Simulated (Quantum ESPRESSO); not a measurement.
Wanted: the native input for a Quantum ESPRESSO 7.5 run.

```yaml
Task: projected density of states
Functional: vdW-DF-C09
Potentials_or_basis: GBRV 1.5 PBEsol
Cutoff: 612 eV
Density_cutoff: 4898 eV
k_mesh: 11 × 11 × 7
Occupations: cold, width 0.2 eV
Spin: no spin polarisation
Mixing_beta: 0.5
Most_SCF_iterations: 120
SCF_threshold: 4e-10 Ry
Dos_occupations: tetrahedra_opt
```

The system is NbW.

```
Nb W
1.0
     2.80065    0.00000    0.00000
    -1.40033    2.42543    0.00000
     0.00000    0.00000    3.99328
Nb W
1 1
Cartesian
  0.0000 1.6170 0.0000
  1.4003 0.8085 1.9966
```

The cell was built by a generator and needn't be a form met in nature.

These files were run (other wordings do the same):

pw.in

```
&CONTROL
  calculation = 'scf'
  prefix = 'pwscf'
  outdir = './tmp'
  pseudo_dir = './pseudo'
  tprnfor = .true.
  tstress = .true.
  disk_io = 'low'
/
&SYSTEM
  ibrav = 0
  A = 2.80065031
  nat = 2
  ntyp = 2
  ecutwfc = 45
  ecutrho = 360
  nbnd = 21
  input_dft = 'vdw-df-c09'
  occupations = 'smearing'
  smearing = 'mv'
  degauss = 0.01469973
/
&ELECTRONS
  conv_thr = 4d-10
  electron_maxstep = 120
  mixing_beta = 0.5
/
ATOMIC_SPECIES
Nb    92.9064 nb_pbesol_v1.uspp.F.UPF
W    183.8400 w_pbesol_v1.2.uspp.F.UPF
CELL_PARAMETERS alat
   1.0000000000    0.0000000000    0.0000000000
  -0.4999999982    0.8660254018    0.0000000000
   0.0000000000    0.0000000000    1.4258405577
ATOMIC_POSITIONS alat
Nb    -0.0000000038    0.5773502707    0.0000000000
W      0.5000000056    0.2886751310    0.7129202789
K_POINTS automatic
11 11 7 0 0 0
```

nscf.in

```
&CONTROL
  calculation = 'nscf'
  prefix = 'pwscf'
  outdir = './tmp'
  pseudo_dir = './pseudo'
  disk_io = 'low'
/
&SYSTEM
  ibrav = 0
  A = 2.80065031
  nat = 2
  ntyp = 2
  ecutwfc = 45
  ecutrho = 360
  nbnd = 21
  input_dft = 'vdw-df-c09'
  occupations = 'tetrahedra_opt'
/
&ELECTRONS
  conv_thr = 1d-08
  electron_maxstep = 120
  mixing_beta = 0.5
/
ATOMIC_SPECIES
Nb    92.9064 nb_pbesol_v1.uspp.F.UPF
W    183.8400 w_pbesol_v1.2.uspp.F.UPF
CELL_PARAMETERS alat
   1.0000000000    0.0000000000    0.0000000000
  -0.4999999982    0.8660254018    0.0000000000
   0.0000000000    0.0000000000    1.4258405577
ATOMIC_POSITIONS alat
Nb    -0.0000000038    0.5773502707    0.0000000000
W      0.5000000056    0.2886751310    0.7129202789
K_POINTS automatic
17 17 11 0 0 0
```

projwfc.in

```
&PROJWFC
  prefix = 'pwscf'
  outdir = './tmp'
  filpdos = 'p'
  Emin = 11
  Emax = 36
  DeltaE = 0.05
/
```

Potentials or basis: GBRV 1.5 PBEsol.

Command:

```console
$ OMP_NUM_THREADS=1 pw.x -in pw.in > pw.out
$ OMP_NUM_THREADS=1 pw.x -in nscf.in > nscf.out
$ OMP_NUM_THREADS=1 projwfc.x -in projwfc.in > projwfc.out
```

Results of the run:

```
Pressure               : 74.5 GPa
Band gap on the k mesh : none (metal or under the smearing width)
```

Caveat: the potentials were made for another functional, which shifts forces and pressure; the pressure on the cell as given is tens of GPa.

Wall time 4.6 min on 1 thread of Intel(R) Xeon(R) Platinum 8488C (Sapphire Rapids), on a shared host, peak memory 0.2 GiB.
